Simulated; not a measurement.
**Alloy of Cu2O and Ag2O (6 of 32 Cu sites exchanged), 48 atoms**

How does this alloy cell relax, and what gap do PBEsol, HSE06 and r²SCAN give?

Program: an electronic-structure code, PAW, plane waves. These are calculated values, not measurements.

### 1 The starting cell

48 atoms (26 Cu, 6 Ag, 16 O); a = 8.629 Å, b = 8.629 Å, c = 8.629 Å, α = 90.00°, β = 90.00°, γ = 90.00°. All atoms were shaken off their sites by about 0.02 Å along each axis.

The runs, in order: (2) PBEsol cell relaxation at the single k point (¼, ¼, ¼), on 1 × NVIDIA H100 80GB HBM3 with 2 threads of AMD EPYC 7R13; (3) HSE06 single point at the Γ point alone, on 1 × NVIDIA H100 80GB HBM3 with 2 threads of AMD EPYC 7R13; (4) r²SCAN single point at the Γ point alone, on 1 × NVIDIA H100 80GB HBM3 with 2 threads of AMD EPYC 7R13.

### 2 Relaxing cell and atoms with PBEsol

Contents of in.yaml:

```yaml
crystal:
  lattice:
    - [8.629069, 0.000000, 0.000000]
    - [0.000000, 8.629069, 0.000000]
    - [0.000000, 0.000000, 8.629069]
  atoms:
    - { symbol: Cu, position: [0.126637, 0.121172, 0.124115] }
    - { symbol: Cu, position: [0.127167, 0.123730, 0.621850] }
    - { symbol: Cu, position: [0.124030, 0.623865, 0.123085] }
    - { symbol: Cu, position: [0.124151, 0.629455, 0.625426] }
    - { symbol: Cu, position: [0.623069, 0.124090, 0.121329] }
    - { symbol: Cu, position: [0.626723, 0.131284, 0.623510] }
    - { symbol: Cu, position: [0.624785, 0.623144, 0.126562] }
    - { symbol: Cu, position: [0.622829, 0.623978, 0.626187] }
    - { symbol: Cu, position: [0.372538, 0.379028, 0.123080] }
    - { symbol: Cu, position: [0.375638, 0.872036, 0.122349] }
    - { symbol: Cu, position: [0.876448, 0.371188, 0.122075] }
    - { symbol: Cu, position: [0.871260, 0.370639, 0.623431] }
    - { symbol: Cu, position: [0.877540, 0.875610, 0.125475] }
    - { symbol: Cu, position: [0.874665, 0.877200, 0.627021] }
    - { symbol: Cu, position: [0.375560, 0.127551, 0.876635] }
    - { symbol: Cu, position: [0.380534, 0.624776, 0.373786] }
    - { symbol: Cu, position: [0.871125, 0.125578, 0.880140] }
    - { symbol: Cu, position: [0.875677, 0.624806, 0.376866] }
    - { symbol: Cu, position: [0.872014, 0.626368, 0.874808] }
    - { symbol: Cu, position: [0.123364, 0.375178, 0.375156] }
    - { symbol: Cu, position: [0.127411, 0.373041, 0.873031] }
    - { symbol: Cu, position: [0.128025, 0.875873, 0.877035] }
    - { symbol: Cu, position: [0.627560, 0.376741, 0.371437] }
    - { symbol: Cu, position: [0.626308, 0.375608, 0.877380] }
    - { symbol: Cu, position: [0.622797, 0.873375, 0.371478] }
    - { symbol: Cu, position: [0.628182, 0.872654, 0.872302] }
    - { symbol: Ag, position: [0.375073, 0.375735, 0.630713] }
    - { symbol: Ag, position: [0.377213, 0.877493, 0.625975] }
    - { symbol: Ag, position: [0.378825, 0.126299, 0.373214] }
    - { symbol: Ag, position: [0.375711, 0.625007, 0.874160] }
    - { symbol: Ag, position: [0.880750, 0.126396, 0.375492] }
    - { symbol: Ag, position: [0.124889, 0.871748, 0.372899] }
    - { symbol: O, position: [0.998758, 0.000467, 0.007166] }
    - { symbol: O, position: [0.002474, 0.002690, 0.504185] }
    - { symbol: O, position: [0.002594, 0.500376, 0.001525] }
    - { symbol: O, position: [0.998967, 0.498928, 0.498419] }
    - { symbol: O, position: [0.497190, 0.000338, 0.001697] }
    - { symbol: O, position: [0.499570, 0.997391, 0.500016] }
    - { symbol: O, position: [0.501768, 0.497449, 0.001737] }
    - { symbol: O, position: [0.499838, 0.503463, 0.494826] }
    - { symbol: O, position: [0.248914, 0.249891, 0.255102] }
    - { symbol: O, position: [0.249688, 0.253670, 0.746177] }
    - { symbol: O, position: [0.253776, 0.745565, 0.245522] }
    - { symbol: O, position: [0.250020, 0.749731, 0.747467] }
    - { symbol: O, position: [0.750511, 0.249876, 0.248157] }
    - { symbol: O, position: [0.749113, 0.250831, 0.749790] }
    - { symbol: O, position: [0.749589, 0.752271, 0.252001] }
    - { symbol: O, position: [0.750702, 0.748354, 0.751626] }
  symmetry: { detect: false }
kpoints:
  mp_grid: { grid: [1, 1, 1], shift: [0.25, 0.25, 0.25] }
hamiltonian:
  xc: pbesol
scf:
  occupations: { method: fermi_dirac, width: 0.01 }
relax:
  f_tol: 0.03
  max_steps: 80
  escape_saddle: false
  adjacent_minimum: "off"
  cell: { fix: [shape] }
output:
  forces: true
  eigenvalues: true
  populations: true
```

Started as:

```bash
$ dft run in.yaml --threads 2 --pin off --max-ram 30400MiB --runs-dir r --events-out ev --progress --plain --backend cuda --devices 0, --max-vram 18GiB
```

What it wrote:

```text
Pseudopotentials: kind: paw
Functional definition: PBEsol
  exchange = pbesol_x
  correlation = pbesol_c
Crystal: 48 atoms, lattice volume = 642.528 Å³
Basis set: ecut = 420 eV, 12533 PW (Γ), exchange–correlation on 120×120×120 points (8 copies of the dense FFT grid, shifted against one another)
Bands: 423, of which v1, the nominal top of the filled ones, is band 352 counted from 1 (351 counted from 0)
Symmetry: 1 space group operations
k-points: 1
Non-local potential: Cu, projectors of the file, l = 0: 3, l = 1: 2, l = 2: 3, l = 3: 1
Non-local potential: Ag, projectors of the file, l = 0: 3, l = 1: 2, l = 2: 2, l = 3: 1
Non-local potential: O, projectors of the file, l = 0: 2, l = 1: 2, l = 2: 1
PAW form: soft (Blöchl's): semilocal exchange-correlation on the pseudo side does not see the compensation charge
PAW frozen core: Cu, regenerated for the run's functional, and the local potential with it (the file was generated under x = pbe(κ = 0.804, μ = 0.2195149727645171), c = pbe(β = 0.06672455060314922))
PAW frozen core: Ag, regenerated for the run's functional, and the local potential with it (the file was generated under x = pbe(κ = 0.804, μ = 0.2195149727645171), c = pbe(β = 0.06672455060314922))
PAW frozen core: O, regenerated for the run's functional, and the local potential with it (the file was generated under x = pbe(κ = 0.804, μ = 0.2195149727645171), c = pbe(β = 0.06672455060314922))
PAW one-centre angular grid: Cu, 590 points (default); XC on 64 Gauss nodes
PAW one-centre angular grid: Ag, 590 points (default); XC on 64 Gauss nodes
PAW one-centre angular grid: O, 110 points (default); XC on 64 Gauss nodes
Initial density: superposition of atomic densities (neutral atoms: chi_scale 0, normalization atom), corrected by the library's trained network
Initial wavefunctions: pseudopotential atomic-orbital guess
Functional: x = pbesol(κ = 0.804, μ = 0.12345679012345678), c = pbesol(β = 0.046)
SCF iter   1: F=—  HF=-225385.918445 eV  |F-HF|=—  |Δ(HF+E_count)|=         —  Δρ=2.05e-2  dr2=1.92e0  ethr=1.77e-3  ⟨swp⟩=6.0  Hψ=1433  notcnv=0  defer=53
preconditioner: auto → Resta (q_TF=auto, 2.770 Å⁻¹)  ε∞=10.7  [insulator: Δε(μ)=0.989 eV  Ē_g=9.954 eV  σ=0.010 eV  W_gap=1.00  n_scr=250 (ndim 8)  ℏωp=31.0 eV  f_vac=0.020  D(μ)=0.00/eV (n_scr^D=0)  ε∞_Penn≈10.7]
SCF iter   2: F=—  HF=-225385.612184 eV  |F-HF|=—  |Δ(HF+E_count)|=   3.06e-1  Δρ=1.08e-2  dr2=4.03e-1  ethr=2.72e-4  ⟨swp⟩=3.0  Hψ=701  notcnv=0  defer=64
SCF iter   3: F=—  HF=-225385.493180 eV  |F-HF|=—  |Δ(HF+E_count)|=   1.19e-1  Δρ=4.76e-3  dr2=1.12e-1  ethr=5.72e-5  ⟨swp⟩=3.0  Hψ=723  notcnv=0  defer=64
SCF iter   4: F=—  HF=-225385.483514 eV  |F-HF|=—  |Δ(HF+E_count)|=   9.67e-3  Δρ=1.73e-3  dr2=2.18e-2  ethr=1.59e-5  ⟨swp⟩=2.0  Hψ=500  notcnv=0  defer=64
SCF iter   5: F=—  HF=-225385.487490 eV  |F-HF|=—  |Δ(HF+E_count)|=   3.98e-3  Δρ=1.21e-3  dr2=6.62e-3  ethr=3.10e-6  ⟨swp⟩=2.0  Hψ=537  notcnv=0  defer=64
SCF iter   6: F=—  HF=-225385.465618 eV  |F-HF|=—  |Δ(HF+E_count)|=   2.19e-2  Δρ=6.74e-4  dr2=1.93e-3  ethr=9.41e-7  ⟨swp⟩=2.0  Hψ=807  notcnv=0  defer=64
SCF iter   7: F=—  HF=-225385.472445 eV  |F-HF|=—  |Δ(HF+E_count)|=   6.83e-3  Δρ=3.26e-4  dr2=5.57e-4  ethr=2.75e-7  ⟨swp⟩=2.0  Hψ=519  notcnv=0  defer=64
SCF iter   8: F=—  HF=-225385.465462 eV  |F-HF|=—  |Δ(HF+E_count)|=   6.98e-3  Δρ=1.48e-4  dr2=1.12e-4  ethr=7.91e-8  ⟨swp⟩=2.0  Hψ=706  notcnv=0  defer=64
SCF iter   9: F=—  HF=-225385.473310 eV  |F-HF|=—  |Δ(HF+E_count)|=   7.85e-3  Δρ=4.40e-5  dr2=1.50e-5  ethr=1.59e-8  ⟨swp⟩=2.0  Hψ=551  notcnv=0  defer=64
SCF iter  10: F=—  HF=-225385.472627 eV  |F-HF|=—  |Δ(HF+E_count)|=   6.83e-4  Δρ=4.56e-5  dr2=1.14e-5  ethr=2.13e-9  ⟨swp⟩=2.0  Hψ=631  notcnv=0  defer=64
SCF iter  11: F=—  HF=-225385.472630 eV  |F-HF|=—  |Δ(HF+E_count)|=   2.85e-6  Δρ=6.44e-5  dr2=1.82e-5  ethr=1.62e-9  ⟨swp⟩=2.0  Hψ=709  notcnv=0  defer=64
SCF iter  12: F=—  HF=-225385.472627 eV  |F-HF|=—  |Δ(HF+E_count)|=   2.76e-6  Δρ=1.28e-5  dr2=7.20e-7  ethr=1.62e-9  ⟨swp⟩=2.0  Hψ=704  notcnv=0  defer=64
SCF iter  13: F=—  HF=-225385.472627 eV  |F-HF|=—  |Δ(HF+E_count)|=   2.38e-8  Δρ=6.68e-6  dr2=2.75e-7  ethr=1.02e-10  ⟨swp⟩=2.0  Hψ=499  notcnv=0  defer=64
SCF iter  14: F=—  HF=-225385.472627 eV  |F-HF|=—  |Δ(HF+E_count)|=   3.22e-8  Δρ=9.41e-6  dr2=4.14e-7  ethr=3.91e-11  ⟨swp⟩=2.0  Hψ=698  notcnv=0  defer=64
SCF iter  15: F=—  HF=-225385.472627 eV  |F-HF|=—  |Δ(HF+E_count)|=   4.39e-8  Δρ=4.55e-6  dr2=1.02e-7  ethr=3.91e-11  ⟨swp⟩=2.0  Hψ=698  notcnv=0  defer=64
SCF iter  16: F=-225385.472627 eV  HF=-225385.472627 eV  |F-HF|=8.56e-9  |Δ(HF+E_count)|=   1.55e-8  Δρ=1.61e-6  dr2=1.59e-8  ethr=1.42e-11  ⟨swp⟩=8.0  Hψ=1631  notcnv=0
SCF 1 converged in 16 iterations: F = -225385.472627 eV  dr2 = 1.59e-8
relax step   1: F+E_penalty+E_count = -225385.47262701 eV  Δ(F+E_penalty+E_count) = +0.000e0 eV  max|allowed force component| = 4.936e0 eV/Å  Δτ_max = 0.0000 Å  P = +1.702 GPa  Ω = 642.528 Å³  fix = [alpha, beta, gamma, b/a, c/a]  reactions: b/a +0.015, c/a -0.001 GPa; alpha +5.010, beta +0.227, gamma +1.813 GPa/rad  (16 SCF iters, dr2 threshold 1.00e-7 eV, accepted)
Crystal: 48 atoms, lattice volume = 646.804 Å³
Basis set: ecut = 420 eV, 12557 PW (Γ), exchange–correlation on 120×120×120 points (8 copies of the dense FFT grid, shifted against one another)
Initial density: handed on by an earlier stage of this run
Initial wavefunctions: those handed on with the density
iter 1 solved again at ethr=1.21e-4 eV; its pass at ethr=3.10e-3 eV (dr2=8.55e-1 eV) is discarded
SCF iter   1: F=—  HF=-225388.493611 eV  |F-HF|=—  |Δ(HF+E_count)|=         —  Δρ=1.69e-2  dr2=8.59e-1  ethr=1.21e-4  ⟨swp⟩=3.0  Hψ=1711  notcnv=0
preconditioner: auto → Resta (q_TF=auto, 2.767 Å⁻¹)  ε∞=10.6  [insulator: Δε(μ)=0.966 eV  Ē_g=10.000 eV  σ=0.010 eV  W_gap=1.00  n_scr=250 (ndim 8)  ℏωp=30.9 eV  f_vac=0.018  D(μ)=0.00/eV (n_scr^D=0)  ε∞_Penn≈10.6]
[... from here the SCF cycle lines were not kept, up to the last twenty ...]
relax step   2: F+E_penalty+E_count = -225388.31208660 eV  Δ(F+E_penalty+E_count) = -2.839e0 eV  max|allowed force component| = 2.470e0 eV/Å  Δτ_max = 0.1337 Å  P = -0.649 GPa  Ω = 646.804 Å³  energy of the carried Pulay correction = -1.049e-2 eV  fix = [alpha, beta, gamma, b/a, c/a]  reactions: b/a -0.146, c/a +0.034 GPa; alpha +2.840, beta +0.239, gamma +1.207 GPa/rad  (11 SCF iters, dr2 thresho [...]
Crystal: 48 atoms, lattice volume = 637.994 Å³
preconditioner: auto → Resta (q_TF=auto, 2.773 Å⁻¹)  ε∞=10.5  [insulator: Δε(μ)=0.882 eV  Ē_g=10.074 eV  σ=0.010 eV  W_gap=1.00  n_scr=250 (ndim 8)  ℏωp=31.1 eV  f_vac=0.018  D(μ)=0.00/eV (n_scr^D=0)  ε∞_Penn≈10.5]
relax step   3: F+E_penalty+E_count = -225389.60328044 eV  Δ(F+E_penalty+E_count) = -1.291e0 eV  max|allowed force component| = 1.377e-1 eV/Å  Δτ_max = 0.1852 Å  P = +0.831 GPa  Ω = 637.994 Å³  energy of the carried Pulay correction = +1.120e-2 eV  fix = [alpha, beta, gamma, b/a, c/a]  reactions: b/a -0.099, c/a +0.083 GPa; alpha +0.789, beta +0.314, gamma +0.537 GPa/rad  (13 SCF iters, dr2 thresh [...]
[... 2 lines left out ...]
relax step   4: F+E_penalty+E_count = -225389.62523084 eV  Δ(F+E_penalty+E_count) = -2.195e-2 eV  max|allowed force component| = 4.393e-2 eV/Å  Δτ_max = 0.0566 Å  P = -0.154 GPa  Ω = 643.224 Å³  energy of the carried Pulay correction = -1.714e-3 eV  fix = [alpha, beta, gamma, b/a, c/a]  reactions: b/a -0.083, c/a +0.075 GPa; alpha +0.670, beta +0.321, gamma +0.489 GPa/rad  (11 SCF iters, dr2 thres [...]
[... 11 lines left out ...]
relax step   5: F+E_penalty+E_count = -225389.62969795 eV  Δ(F+E_penalty+E_count) = -4.467e-3 eV  max|allowed force component| = 7.268e-3 eV/Å  Δτ_max = 0.0161 Å  P = +0.010 GPa  Ω = 642.334 Å³  energy of the carried Pulay correction = +4.755e-4 eV  fix = [alpha, beta, gamma, b/a, c/a]  reactions: b/a -0.085, c/a +0.079 GPa; alpha +0.643, beta +0.308, gamma +0.488 GPa/rad  (11 SCF iters, dr2 thres [...]
Initial wavefunctions: pseudopotential atomic-orbital guess (no wavefunctions were taken with the density)
iter 1 solved again at ethr=1.31e-7 eV; its pass at ethr=3.10e-3 eV (dr2=9.25e-4 eV) is discarded
SCF iter   1: F=—  HF=-225389.621841 eV  |F-HF|=—  |Δ(HF+E_count)|=         —  Δρ=2.88e-6  dr2=2.98e-8  ethr=1.31e-7  ⟨swp⟩=3.0  Hψ=2488  notcnv=0
eigensolver tolerance schedule: the retry pair's looser diagonalisation over-reported the residual by 31038.55 of it (diagonalisation noise at an unbounded share of the residual, at the tolerance the schedule requests for it); recorded, not acted on — ethr = c·dr2/N_el stays at c = 1.0e-1
preconditioner: auto → Resta (q_TF=auto, 2.770 Å⁻¹)  ε∞=10.5  [insulator: Δε(μ)=0.927 eV  Ē_g=10.062 eV  σ=0.010 eV  W_gap=1.00  n_scr=250 (ndim 8)  ℏωp=31.0 eV  f_vac=0.019  D(μ)=0.00/eV (n_scr^D=0)  ε∞_Penn≈10.5]
SCF iter   2: F=—  HF=-225389.629698 eV  |F-HF|=—  |Δ(HF+E_count)|=   7.86e-3  Δρ=3.22e-6  dr2=4.67e-8  ethr=4.23e-12  ⟨swp⟩=3.0  Hψ=1126  notcnv=0
SCF iter   3: F=—  HF=-225389.629698 eV  |F-HF|=—  |Δ(HF+E_count)|=   8.35e-9  Δρ=1.05e-6  dr2=5.67e-9  ethr=4.23e-12  ⟨swp⟩=2.0  Hψ=556  notcnv=0
SCF iter   4: F=—  HF=-225389.629698 eV  |F-HF|=—  |Δ(HF+E_count)|=  6.40e-10  Δρ=7.02e-7  dr2=2.89e-9  ethr=1.00e-12  ⟨swp⟩=2.0  Hψ=645  notcnv=0
SCF iter   5: F=—  HF=-225389.629698 eV  |F-HF|=—  |Δ(HF+E_count)|=   1.51e-9  Δρ=1.38e-6  dr2=8.86e-9  ethr=1.00e-12  ⟨swp⟩=2.0  Hψ=738  notcnv=0  recentre
SCF iter   6: F=—  HF=-225389.629698 eV  |F-HF|=—  |Δ(HF+E_count)|=   1.05e-9  Δρ=6.95e-7  dr2=2.17e-9  ethr=1.00e-12  ⟨swp⟩=2.0  Hψ=552  notcnv=0
SCF iter   7: F=-225389.629698 eV  HF=-225389.629698 eV  |F-HF|=2.91e-11  |Δ(HF+E_count)|=  3.20e-10  Δρ=1.45e-7  dr2=1.01e-10  ethr=1.00e-12  ⟨swp⟩=3.0  Hψ=1375  notcnv=0
SCF 6 converged in 7 iterations: F = -225389.629698 eV  dr2 = 1.01e-10
relax step   6: F+E_penalty+E_count = -225389.62969790 eV  Δ(F+E_penalty+E_count) = +4.185e-8 eV  max|allowed force component| = 7.268e-3 eV/Å  Δτ_max = 0.0000 Å  P = -0.004 GPa  Ω = 642.334 Å³  fix = [alpha, beta, gamma, b/a, c/a]  reactions: b/a -0.083, c/a +0.078 GPa; alpha +0.642, beta +0.305, gamma +0.486 GPa/rad  stress off target by 4.15e-3 GPa on what of the cell is left free  SCF on the b [...]
SCF converged after 7 iterations
Free energy (F): -225389.629698 eV
Harris-Foulkes:  -225389.629698 eV  (|F-HF|=2.91e-11)
Internal energy: -225389.629698 eV  (E = F + TS)
E sigma→0 (E₀):  -225389.629698 eV
Fermi energy:    11.651565 eV
--- Per-component energies (eV) ---
  E_band       = -13693.372037
  E_kinetic    = 13721.571036
  E_local      = -146330.836212  (includes V_loc(G=0)·N_el)
  E_nonlocal   = 11585.431366
  E_hartree    = 64012.143489
  E_xc         = -4526.683368
  E_vxc        = -5828.838225  (∫ρ·V_xc dr)
  E_paw        = -67812.283244  (= ΣΔE_a)
  E_vpaw       = -14865.031518  (= ΣTr[D̂ρ^β])
  E_aug_tail   = 0.045620  (compensation charges beyond the density's cutoff)
  E_ewald      = -96046.880683
  E_core_change = 7.862298  (= ΣΔE_core)
  E_smearing   = -0.000000  (= −TS)
  E_closure    = -0.000000  (closes the sum)
  Σ components = -225389.629698   (vs F -225389.629698, Δ=0.00e0)
--- Forces (eV/Å), atoms counted from 1 ---
  atom   1  Cu     0.00198927     0.00072084     0.00318138
  atom   2  Cu    -0.00020576    -0.00009336    -0.00073524
  atom   3  Cu    -0.00051080     0.00242399     0.00265602
  atom   4  Cu     0.00027469    -0.00182559    -0.00160832
  atom   5  Cu    -0.00168774    -0.00064960    -0.00088374
  atom   6  Cu    -0.00153247     0.00016918     0.00288477
  atom   7  Cu     0.00023834    -0.00045348    -0.00135804
  atom   8  Cu    -0.00267584    -0.00233687    -0.00187378
  atom   9  Cu     0.00295513     0.00064418    -0.00252151
  atom  10  Cu     0.00013332    -0.00086109    -0.00083620
  atom  11  Cu     0.00043191     0.00183633    -0.00358744
  atom  12  Cu     0.00072223     0.00154416     0.00252762
  atom  13  Cu     0.00054101     0.00051613     0.00072211
  atom  14  Cu    -0.00000388    -0.00221413     0.00210959
  atom  15  Cu    -0.00056031    -0.00172148    -0.00219720
  atom  16  Cu    -0.00007355     0.00252843     0.00108163
  atom  17  Cu     0.00009764     0.00085573    -0.00084128
  atom  18  Cu     0.00261173    -0.00207075     0.00216920
  atom  19  Cu    -0.00105821     0.00190233    -0.00101290
  atom  20  Cu     0.00087171    -0.00068962    -0.00024768
  atom  21  Cu    -0.00020926    -0.00088349    -0.00243949
  atom  22  Cu    -0.00372462    -0.00079948     0.00191088
  atom  23  Cu     0.00213967    -0.00191701     0.00010691
  atom  24  Cu     0.00262794    -0.00280590    -0.00078791
  atom  25  Cu     0.00098385     0.00213171    -0.00119036
  atom  26  Cu    -0.00004760     0.00114930     0.00001499
  atom  27  Ag     0.00119420     0.00060732    -0.00085792
  atom  28  Ag     0.00114333    -0.00018061     0.00172174
  atom  29  Ag     0.00193039    -0.00359919     0.00165250
  atom  30  Ag    -0.00020438     0.00342824    -0.00316222
  atom  31  Ag     0.00726802    -0.00446000    -0.00404323
  atom  32  Ag     0.00174329    -0.00152726    -0.00042351
  atom  33  O     -0.00242151     0.00698314     0.00397808
  atom  34  O      0.00025381     0.00121301     0.00369203
  atom  35  O      0.00489926     0.00097096     0.00550771
  atom  36  O     -0.00152048    -0.00130540    -0.00249993
  atom  37  O     -0.00055206     0.00418390     0.00308695
  atom  38  O     -0.00130567    -0.00146598    -0.00035949
  atom  39  O     -0.00088043     0.00337057    -0.00162213
  atom  40  O      0.00023452    -0.00198921     0.00016729
  atom  41  O     -0.00106794     0.00085887    -0.00107219
  atom  42  O     -0.00045299     0.00148589     0.00238801
  atom  43  O      0.00007943    -0.00073688     0.00031753
  atom  44  O     -0.00347360     0.00136032    -0.00219585
  atom  45  O      0.00283818     0.00280427     0.00119910
  atom  46  O     -0.00426481    -0.00323580    -0.00459936
  atom  47  O     -0.00295756    -0.00170708    -0.00028982
  atom  48  O     -0.00681245    -0.00415989     0.00017220
  max |Σ_I F_I| component: 1.51e-6 eV/Å
--- Stress (GPa, compression-positive) ---
        0.001071      -0.485966      -0.304725
       -0.485966      -0.087596      -0.641870
       -0.304725      -0.641870       0.074073
  P = ⅓ Tr σ = -0.0042 GPa (-0.042 kbar)
--- Band table (eV) ---
  k-point 0: bands = [... 340 lower levels ..., "10.6735", "10.6862", "10.7250", "10.7410", "10.7613", "10.8156", "10.8477", "10.8644", "10.9269", "10.9423", "10.9768", "11.1879", "12.1153", "12.8053", "12.9421", "13.0815", "13.0970", "13.1972", "13.2792", "13.4793", "13.5900", "13.6300", "13.7491", "13.8203", ... 59 higher levels ...]
--- Relaxed structure (5 steps of the walk, 5 accepted, 1 SCFs on fresh bases) ---
  F+E_penalty+E_count = -225389.62969790 eV   max|allowed force component| = 7.268e-3 eV/Å   (the final SCF, on the basis selected at the relaxed cell)
  cell:  # Å, volume = 642.3345 Å³
    - [8.628204018063471, -7.737518054678329e-143, -4.297281668419934e-112]
    - [-7.737518054678329e-143, 8.628204018063471, -4.222959311404318e-143]
    - [-4.297281668419934e-112, -4.222959311404318e-143, 8.628204018063471]
  atoms:
    - { symbol: Cu, position: [0.11113315133001225, 0.13760708831619534, 0.12421735095332179] }
    - { symbol: Cu, position: [0.11984724499628292, 0.11476124603202036, 0.6540600669948504] }
[... 46 atoms left out; the next input holds them all, rounded ...]
--- Löwdin populations: 48 sites ---
  site symbol       q [e]
     0     Cu     18.4264
     1     Cu     18.4202
     2     Cu     18.4304
     3     Cu     18.4250
     4     Cu     18.4315
     5     Cu     18.4233
     6     Cu     18.4387
     7     Cu     18.4269
     8     Cu     18.4417
     9     Cu     18.4378
    10     Cu     18.4449
    11     Cu     18.4444
    12     Cu     18.4381
    13     Cu     18.4435
    14     Cu     18.4414
    15     Cu     18.4372
    16     Cu     18.4497
    17     Cu     18.4460
    18     Cu     18.4454
    19     Cu     18.4366
    20     Cu     18.4423
    21     Cu     18.4443
    22     Cu     18.4385
    23     Cu     18.4395
    24     Cu     18.4384
    25     Cu     18.4403
    26     Ag     18.4976
    27     Ag     18.4954
    28     Ag     18.4962
    29     Ag     18.4954
    30     Ag     18.4971
    31     Ag     18.4945
    32      O      6.9157
    33      O      6.9084
    34      O      6.9151
    35      O      6.9151
    36      O      6.9148
    37      O      6.9077
    38      O      6.9116
    39      O      6.9119
    40      O      6.9116
    41      O      6.9120
    42      O      6.9119
    43      O      6.9082
    44      O      6.9127
    45      O      6.9153
    46      O      6.9152
    47      O      6.9153
  spilling = 0.004331 (of n_electrons = 704.000000)
```

It took 43 s on 1 × NVIDIA H100 80GB HBM3 with 2 threads of AMD EPYC 7R13, shared host; peak host memory 1.3 GiB.

The walk (solves on a freshly chosen basis count as rows, and their energies jump a little):

| accepted step | energy change (eV) | largest force component (eV/Å) | SCF cycles | pressure (GPa) |
| --- | --- | --- | --- | --- |
| 1 | 0.000 | 4.936 | 16 | 1.70 |
| 2 | -2.839 | 2.470 | 11 | -0.65 |
| 3 | -4.131 | 0.138 | 13 | 0.83 |
| 4 | -4.153 | 0.044 | 11 | -0.15 |
| 5 | -4.157 | 0.007 | 11 | 0.01 |
| 6 | -4.157 | 0.007 | 7 | 0.00 |

Largest shifts, less the median shift:

| atom | shift (Å) | dx | dy | dz |
| --- | --- | --- | --- | --- |
| O44 | 0.351 | -0.348 | 0.017 | 0.046 |
| O38 | 0.313 | 0.312 | 0.025 | -0.018 |
| Cu2 | 0.290 | -0.055 | -0.065 | 0.277 |
| O41 | 0.275 | -0.114 | 0.172 | -0.181 |
| O34 | 0.265 | -0.028 | -0.065 | 0.255 |
| Cu22 | 0.245 | -0.241 | 0.009 | 0.044 |
| O42 | 0.244 | -0.072 | -0.094 | 0.214 |
| O45 | 0.235 | -0.090 | 0.124 | -0.178 |

|  | before | after | change |
| --- | --- | --- | --- |
| a (Å) | 8.629 | 8.628 | -0.01 % |
| b (Å) | 8.629 | 8.628 | -0.01 % |
| c (Å) | 8.629 | 8.628 | -0.01 % |
| volume (Å³/atom) | 13.386 | 13.382 | -0.03 % |

Bond lengths by pair after relaxation (within a distance cut, which drops stretched bonds):

| pair | count | mean (Å) | spread (Å) | least | most |
| --- | --- | --- | --- | --- | --- |
| Ag–O | 12 | 2.081 | 0.004 | 2.072 | 2.087 |
| Cu–O | 52 | 1.824 | 0.008 | 1.807 | 1.841 |

Spacing of the frontier levels at the single k point (¼, ¼, ¼): 0.93 eV (11.188 to 12.115 eV).

[end of part 1 of 3]
